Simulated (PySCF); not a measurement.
# C3H6BrFSi: core binding energies at several levels of theory, part 2 of 4

PySCF 2.14.0. Atoms count from 0.

**5. Core holes by ΔSCF: PBE0, X2C**

Job settings and geometry (Å):

```
{"job": {"kind": "xps", "xc": "PBE0"}, "charge": 0, "multiplicity": 1}
C      1.994447    -0.180102    -0.533513
C      0.990288     0.517967     0.001960
C     -0.108871    -0.057312     0.836780
Si    -1.684858    -0.235728    -0.147851
F     -2.850867    -0.833500     0.808767
Br    -2.346962     1.758606    -0.852192
H      2.748146     0.301967    -1.160676
H      2.104818    -1.255457    -0.358830
H      0.921542     1.592351    -0.206842
H     -0.331663     0.574559     1.713383
H      0.153680    -1.062558     1.209369
H     -1.554341    -1.136089    -1.318551
```

Level: delta-SCF UKS PBE0, pcX-2 on the ionised atom, pcseg-1 elsewhere, spin-free X2C.

Log:

```text
ground state, core basis on atom 0 (C), 162 functions
  cycle   1  E = -3105.92566119  |g| = 5.58e-01
  cycle   2  E = -3105.87522718  |g| = 7.88e-01
  cycle   3  E = -3105.99264089  |g| = 8.70e-02
  cycle   4  E = -3105.99413907  |g| = 2.69e-02
  cycle   5  E = -3105.99430303  |g| = 8.28e-03
  cycle   6  E = -3105.99432120  |g| = 2.96e-03
  cycle   7  E = -3105.99432052  |g| = 4.11e-04
  E(ground) = -3105.99724002 Eh
hole in C 1s of atom 0
  cycle   1  E = -3094.76639056  |g| = 1.51e+00
  cycle   2  E = -3093.99294162  |g| = 1.79e+00
  cycle   3  E = -3095.27017740  |g| = 3.45e-01
  cycle   4  E = -3095.32551960  |g| = 1.55e-01
  cycle   5  E = -3095.33657845  |g| = 5.98e-02
  cycle   6  E = -3095.33819831  |g| = 9.07e-03
  cycle   7  E = -3095.33827265  |g| = 4.50e-03
  cycle   8  E = -3095.33830219  |g| = 2.80e-03
  cycle   9  E = -3095.33831575  |g| = 1.60e-03
  cycle  10  E = -3095.33832003  |g| = 8.29e-04
  cycle  11  E = -3095.33832132  |g| = 2.24e-04
  E(ion) = -3095.34119095 Eh   <S^2> = 0.7761   hole on atom = 1.000   binding energy = 289.966 eV
ground state, core basis on atom 1 (C), 162 functions
  cycle   1  E = -3105.99553050  |g| = 5.98e-02
  cycle   2  E = -3105.99537124  |g| = 3.12e-02
  cycle   3  E = -3105.99535314  |g| = 3.22e-02
  cycle   4  E = -3105.99562147  |g| = 1.47e-03
  cycle   5  E = -3105.99562091  |g| = 2.17e-04
  E(ground) = -3105.99831208 Eh
hole in C 1s of atom 1
  cycle   1  E = -3094.74889851  |g| = 1.52e+00
  cycle   2  E = -3093.93464594  |g| = 1.85e+00
  cycle   3  E = -3095.25801009  |g| = 3.24e-01
  cycle   4  E = -3095.30919187  |g| = 1.02e-01
  cycle   5  E = -3095.31435953  |g| = 4.41e-02
  cycle   6  E = -3095.31544914  |g| = 1.25e-02
  cycle   7  E = -3095.31564217  |g| = 7.46e-03
  cycle   8  E = -3095.31577969  |g| = 5.03e-03
  cycle   9  E = -3095.31590600  |g| = 2.14e-03
  cycle  10  E = -3095.31592311  |g| = 6.22e-04
  cycle  11  E = -3095.31592329  |g| = 3.35e-04
  E(ion) = -3095.31862134 Eh   <S^2> = 0.7946   hole on atom = 1.000   binding energy = 290.609 eV
ground state, core basis on atom 2 (C), 162 functions
  cycle   1  E = -3105.99460009  |g| = 5.85e-02
  cycle   2  E = -3105.99458693  |g| = 1.67e-02
  cycle   3  E = -3105.99458726  |g| = 1.69e-02
  cycle   4  E = -3105.99465127  |g| = 1.99e-03
  cycle   5  E = -3105.99465419  |g| = 2.48e-04
  E(ground) = -3105.99761612 Eh
hole in C 1s of atom 2
  cycle   1  E = -3094.75197355  |g| = 1.52e+00
  cycle   2  E = -3094.22784485  |g| = 1.71e+00
  cycle   3  E = -3095.26324908  |g| = 3.42e-01
  cycle   4  E = -3095.29343453  |g| = 2.25e-01
  cycle   5  E = -3095.31914226  |g| = 3.24e-02
  cycle   6  E = -3095.31959096  |g| = 1.02e-02
  cycle   7  E = -3095.31965043  |g| = 2.26e-03
  cycle   8  E = -3095.31965522  |g| = 1.29e-03
  cycle   9  E = -3095.31965740  |g| = 6.87e-04
  cycle  10  E = -3095.31965784  |g| = 2.75e-04
  E(ion) = -3095.32258660 Eh   <S^2> = 0.7630   hole on atom = 1.000   binding energy = 290.482 eV
ground state, core basis on atom 3 (Si), 173 functions
  cycle   1  E = -3106.07023573  |g| = 2.12e-01
  cycle   2  E = -3106.07031098  |g| = 4.14e-02
  cycle   3  E = -3106.07033948  |g| = 3.36e-02
  cycle   4  E = -3106.07059188  |g| = 5.84e-03
  cycle   5  E = -3106.07059788  |g| = 1.76e-03
  cycle   6  E = -3106.07060050  |g| = 1.16e-04
  E(ground) = -3106.07373476 Eh
hole in Si 1s of atom 3
  cycle   1  E = -3037.14005256  |g| = 4.39e+00
  cycle   2  E = -3037.06556965  |g| = 2.16e+00
  cycle   3  E = -3037.65397944  |g| = 9.48e-01
  cycle   4  E = -3038.16291480  |g| = 3.13e-01
  cycle   5  E = -3038.20758846  |g| = 1.41e-01
  cycle   6  E = -3038.21649995  |g| = 3.58e-02
  cycle   7  E = -3038.21714603  |g| = 6.62e-03
  cycle   8  E = -3038.21717057  |g| = 2.22e-03
  cycle   9  E = -3038.21717285  |g| = 5.93e-04
  cycle  10  E = -3038.21717197  |g| = 3.09e-04
  E(ion) = -3038.22028248 Eh   <S^2> = 0.7519   hole on atom = 1.000   binding energy = 1846.386 eV
hole in Si 2p of atom 3
  cycle   1  E = -3101.75950320  |g| = 1.23e+00
  cycle   2  E = -3101.51423106  |g| = 1.20e+00
  cycle   3  E = -3102.01232521  |g| = 3.55e-01
  cycle   4  E = -3102.08654213  |g| = 8.47e-02
  cycle   5  E = -3102.08872806  |g| = 5.53e-02
  cycle   6  E = -3102.09026264  |g| = 7.92e-03
  cycle   7  E = -3102.09029620  |g| = 1.74e-03
  cycle   8  E = -3102.09029752  |g| = 7.71e-04
  cycle   9  E = -3102.09029807  |g| = 2.99e-04
  E(ion) = -3102.09340371 Eh   <S^2> = 0.7529   hole on atom = 1.003   binding energy = 108.310 eV
  2p3/2 = 108.169 eV   2p1/2 = 108.793 eV
ground state, core basis on atom 4 (F), 162 functions
  cycle   1  E = -3106.04631287  |g| = 1.11e-01
  cycle   2  E = -3106.04615159  |g| = 5.01e-02
  cycle   3  E = -3106.04620011  |g| = 4.81e-02
  cycle   4  E = -3106.04653478  |g| = 3.06e-03
  cycle   5  E = -3106.04653661  |g| = 4.98e-04
  E(ground) = -3106.04895817 Eh
hole in F 1s of atom 4
  cycle   1  E = -3079.72271232  |g| = 2.60e+00
  cycle   2  E = -3079.75188815  |g| = 2.03e+00
  cycle   3  E = -3080.58959688  |g| = 3.15e-01
  cycle   4  E = -3080.60913116  |g| = 2.03e-01
  cycle   5  E = -3080.63503380  |g| = 2.53e-02
  cycle   6  E = -3080.63522911  |g| = 1.80e-02
  cycle   7  E = -3080.63539898  |g| = 2.43e-03
  cycle   8  E = -3080.63540289  |g| = 8.98e-04
  cycle   9  E = -3080.63540428  |g| = 2.62e-04
  E(ion) = -3080.63750335 Eh   <S^2> = 0.7552   hole on atom = 1.000   binding energy = 691.481 eV
```

Wall time 69 s (1 thread of Arm Neoverse V1, shared host); peak memory 0.76 GiB.

The holes in one table. −ε is the ground-state orbital energy:

| hole | stands for | environment | ΔSCF (eV; 2p as the shell's mean) | −ε (eV) | ⟨S²⟩ |
| --- | --- | --- | --- | --- | --- |
| C1s on C0 | C0 | terminal =CH2 carbon | 289.97 | 278.5 | 0.776 |
| C1s on C1 | C1 | alkene CH | 290.61 | 279.1 | 0.795 |
| C1s on C2 | C2 | allylic sp3 CH2 bonded to Si | 290.48 | 278.9 | 0.763 |
| Si1s on Si3 | Si3 | silicon bonded to C, Br, F, H | 1846.39 | 1808.7 | 0.752 |
| Si2p on Si3 | Si3 | silicon bonded to C, Br, F, H | 108.38 | 101.4 | 0.753 |
| F1s on F4 | F4 | fluorine bonded to Si | 691.48 | 674.5 | 0.755 |

With the spin-orbit splitting: Si3 2p3/2 108.17, 2p1/2 108.79 eV. The table gives each 2p level as the mean over the whole 2p shell (two parts 2p3/2, one part 2p1/2), which differs a little from the single hole in the log.

**6. Core holes by ΔSCF: PBE, X2C**

The job, as its differences from that of step 5:

```diff
@@ -1,2 +1,2 @@
-{"job": {"kind": "xps", "xc": "PBE0"}, "charge": 0, "multiplicity": 1}
+{"job": {"kind": "xps", "xc": "PBE"}, "charge": 0, "multiplicity": 1}
 C      1.994447    -0.180102    -0.533513
```

Level: delta-SCF UKS PBE, pcX-2 on the ionised atom, pcseg-1 elsewhere, spin-free X2C.

Log:

```text
ground state, core basis on atom 0 (C), 162 functions
  cycle   1  E = -3105.77189907  |g| = 6.60e-01
  cycle   2  E = -3105.56907740  |g| = 1.21e+00
  cycle   3  E = -3105.86658531  |g| = 1.72e-01
  cycle   4  E = -3105.87255702  |g| = 5.21e-02
  cycle   5  E = -3105.87308071  |g| = 2.47e-02
  cycle   6  E = -3105.87321093  |g| = 9.08e-03
  cycle   7  E = -3105.87323648  |g| = 1.20e-03
  cycle   8  E = -3105.87323725  |g| = 2.14e-04
  E(ground) = -3105.87727324 Eh
hole in C 1s of atom 0
  cycle   1  E = -3094.66019027  |g| = 1.52e+00
  cycle   2  E = -3092.40171005  |g| = 2.26e+00
  cycle   3  E = -3094.92289744  |g| = 6.85e-01
  cycle   4  E = -3095.12787546  |g| = 4.67e-01
  cycle   5  E = -3095.21551856  |g| = 1.84e-01
  cycle   6  E = -3095.23192933  |g| = 4.15e-02
  cycle   7  E = -3095.23264442  |g| = 2.17e-02
  cycle   8  E = -3095.23282214  |g| = 5.59e-03
  cycle   9  E = -3095.23283522  |g| = 1.86e-03
  cycle  10  E = -3095.23283586  |g| = 6.79e-04
  cycle  11  E = -3095.23283736  |g| = 2.19e-04
  E(ion) = -3095.23680415 Eh   <S^2> = 0.7680   hole on atom = 1.000   binding energy = 289.542 eV
ground state, core basis on atom 1 (C), 162 functions
  cycle   1  E = -3105.87416377  |g| = 7.44e-02
  cycle   2  E = -3105.87347393  |g| = 5.55e-02
  cycle   3  E = -3105.87301177  |g| = 6.87e-02
  cycle   4  E = -3105.87428036  |g| = 6.67e-03
  cycle   5  E = -3105.87429204  |g| = 4.30e-04
  E(ground) = -3105.87803127 Eh
hole in C 1s of atom 1
  cycle   1  E = -3094.64278322  |g| = 1.53e+00
  cycle   2  E = -3091.76264444  |g| = 2.49e+00
  cycle   3  E = -3094.87250301  |g| = 6.88e-01
  cycle   4  E = -3095.07154396  |g| = 5.37e-01
  cycle   5  E = -3095.18542383  |g| = 2.13e-01
  cycle   6  E = -3095.20522231  |g| = 8.75e-02
  cycle   7  E = -3095.20973402  |g| = 2.02e-02
  cycle   8  E = -3095.20998792  |g| = 5.18e-03
  cycle   9  E = -3095.21000397  |g| = 3.11e-03
  cycle  10  E = -3095.21000879  |g| = 1.47e-03
  cycle  11  E = -3095.21001210  |g| = 5.44e-04
  cycle  12  E = -3095.21001187  |g| = 2.18e-04
  E(ion) = -3095.21375212 Eh   <S^2> = 0.7753   hole on atom = 1.000   binding energy = 290.190 eV
ground state, core basis on atom 2 (C), 162 functions
  cycle   1  E = -3105.87315792  |g| = 7.24e-02
  cycle   2  E = -3105.87305955  |g| = 2.56e-02
  cycle   3  E = -3105.87290841  |g| = 3.58e-02
  cycle   4  E = -3105.87320366  |g| = 5.52e-03
  cycle   5  E = -3105.87321174  |g| = 9.78e-04
  cycle   6  E = -3105.87321699  |g| = 3.52e-04
  E(ground) = -3105.87729353 Eh
hole in C 1s of atom 2
  cycle   1  E = -3094.64398874  |g| = 1.53e+00
  cycle   2  E = -3093.28504762  |g| = 2.22e+00
  cycle   3  E = -3095.05573232  |g| = 5.41e-01
  cycle   4  E = -3095.07152060  |g| = 5.04e-01
  cycle   5  E = -3095.20988091  |g| = 8.68e-02
  cycle   6  E = -3095.21277198  |g| = 3.92e-02
  cycle   7  E = -3095.21369055  |g| = 7.14e-03
  cycle   8  E = -3095.21370991  |g| = 3.75e-03
  cycle   9  E = -3095.21371609  |g| = 1.08e-03
  cycle  10  E = -3095.21371702  |g| = 3.35e-04
  E(ion) = -3095.21774207 Eh   <S^2> = 0.7606   hole on atom = 1.000   binding energy = 290.061 eV
ground state, core basis on atom 3 (Si), 173 functions
  cycle   1  E = -3105.94882176  |g| = 2.71e-01
  cycle   2  E = -3105.94860615  |g| = 6.49e-02
  cycle   3  E = -3105.94819936  |g| = 6.71e-02
  cycle   4  E = -3105.94928174  |g| = 1.29e-02
  cycle   5  E = -3105.94932822  |g| = 4.97e-03
  cycle   6  E = -3105.94933404  |g| = 6.06e-04
  cycle   7  E = -3105.94933463  |g| = 2.15e-04
  E(ground) = -3105.95363836 Eh
hole in Si 1s of atom 3
  cycle   1  E = -3037.05737908  |g| = 4.42e+00
  cycle   2  E = -3035.01059954  |g| = 2.96e+00
  cycle   3  E = -3032.96709060  |g| = 2.45e+00
  cycle   4  E = -3037.57025348  |g| = 1.14e+00
  cycle   5  E = -3038.04701319  |g| = 4.66e-01
  cycle   6  E = -3038.12878980  |g| = 1.60e-01
  cycle   7  E = -3038.14224832  |g| = 6.85e-02
  cycle   8  E = -3038.14448976  |g| = 3.05e-02
  cycle   9  E = -3038.14494706  |g| = 1.12e-02
  cycle  10  E = -3038.14500048  |g| = 3.24e-03
  cycle  11  E = -3038.14500712  |g| = 8.58e-04
  cycle  12  E = -3038.14500786  |g| = 3.92e-04
  E(ion) = -3038.14929112 Eh   <S^2> = 0.7515   hole on atom = 1.000   binding energy = 1845.050 eV
hole in Si 2p of atom 3
  cycle   1  E = -3101.65257208  |g| = 1.24e+00
  cycle   2  E = -3100.30325731  |g| = 1.88e+00
  cycle   3  E = -3101.74716453  |g| = 6.01e-01
  cycle   4  E = -3101.96303313  |g| = 2.11e-01
  cycle   5  E = -3101.97129445  |g| = 1.84e-01
  cycle   6  E = -3101.98671680  |g| = 3.65e-02
  cycle   7  E = -3101.98744388  |g| = 1.55e-02
  cycle   8  E = -3101.98755126  |g| = 4.61e-03
  cycle   9  E = -3101.98755959  |g| = 1.83e-03
  cycle  10  E = -3101.98756378  |g| = 5.28e-04
  cycle  11  E = -3101.98756162  |g| = 8.37e-05
  E(ion) = -3101.99183660 Eh   <S^2> = 0.7518   hole on atom = 1.002   binding energy = 107.806 eV
  2p3/2 = 107.672 eV   2p1/2 = 108.305 eV
ground state, core basis on atom 4 (F), 162 functions
  cycle   1  E = -3105.92424088  |g| = 1.40e-01
  cycle   2  E = -3105.92334723  |g| = 8.50e-02
  cycle   3  E = -3105.92312542  |g| = 9.53e-02
  cycle   4  E = -3105.92458270  |g| = 1.02e-02
  cycle   5  E = -3105.92460746  |g| = 3.09e-03
  cycle   6  E = -3105.92460778  |g| = 9.72e-04
  cycle   7  E = -3105.92460948  |g| = 1.62e-04
  E(ground) = -3105.92799078 Eh
hole in F 1s of atom 4
  cycle   1  E = -3079.60634480  |g| = 2.62e+00
  cycle   2  E = -3078.53908420  |g| = 2.58e+00
  cycle   3  E = -3080.05005837  |g| = 8.74e-01
  cycle   4  E = -3080.35010188  |g| = 5.24e-01
  cycle   5  E = -3080.49750533  |g| = 2.17e-01
  cycle   6  E = -3080.51332291  |g| = 1.44e-01
  cycle   7  E = -3080.52430078  |g| = 1.97e-02
  cycle   8  E = -3080.52450977  |g| = 6.93e-03
  cycle   9  E = -3080.52453547  |g| = 1.46e-03
  cycle  10  E = -3080.52453937  |g| = 2.83e-04
  E(ion) = -3080.52749010 Eh   <S^2> = 0.7542   hole on atom = 1.000   binding energy = 691.183 eV
```

Run time: 29 s. Hardware: 1 thread of Arm Neoverse V1, shared host; peak memory 0.58 GiB.

The holes in one table. −ε is the ground-state orbital energy:

| hole | stands for | environment | ΔSCF (eV; 2p as the shell's mean) | −ε (eV) | ⟨S²⟩ |
| --- | --- | --- | --- | --- | --- |
| C1s on C0 | C0 | terminal =CH2 carbon | 289.54 | 269.2 | 0.768 |
| C1s on C1 | C1 | alkene CH | 290.19 | 269.7 | 0.775 |
| C1s on C2 | C2 | allylic sp3 CH2 bonded to Si | 290.06 | 269.7 | 0.761 |
| Si1s on Si3 | Si3 | silicon bonded to C, Br, F, H | 1845.05 | 1785.3 | 0.751 |
| Si2p on Si3 | Si3 | silicon bonded to C, Br, F, H | 107.88 | 95.7 | 0.752 |
| F1s on F4 | F4 | fluorine bonded to Si | 691.18 | 660.5 | 0.754 |

With the spin-orbit splitting: Si3 2p3/2 107.67, 2p1/2 108.30 eV. The table gives each 2p level as the mean over the whole 2p shell (two parts 2p3/2, one part 2p1/2), which differs a little from the single hole in the log.

(Part 2 of 4 ends here.)
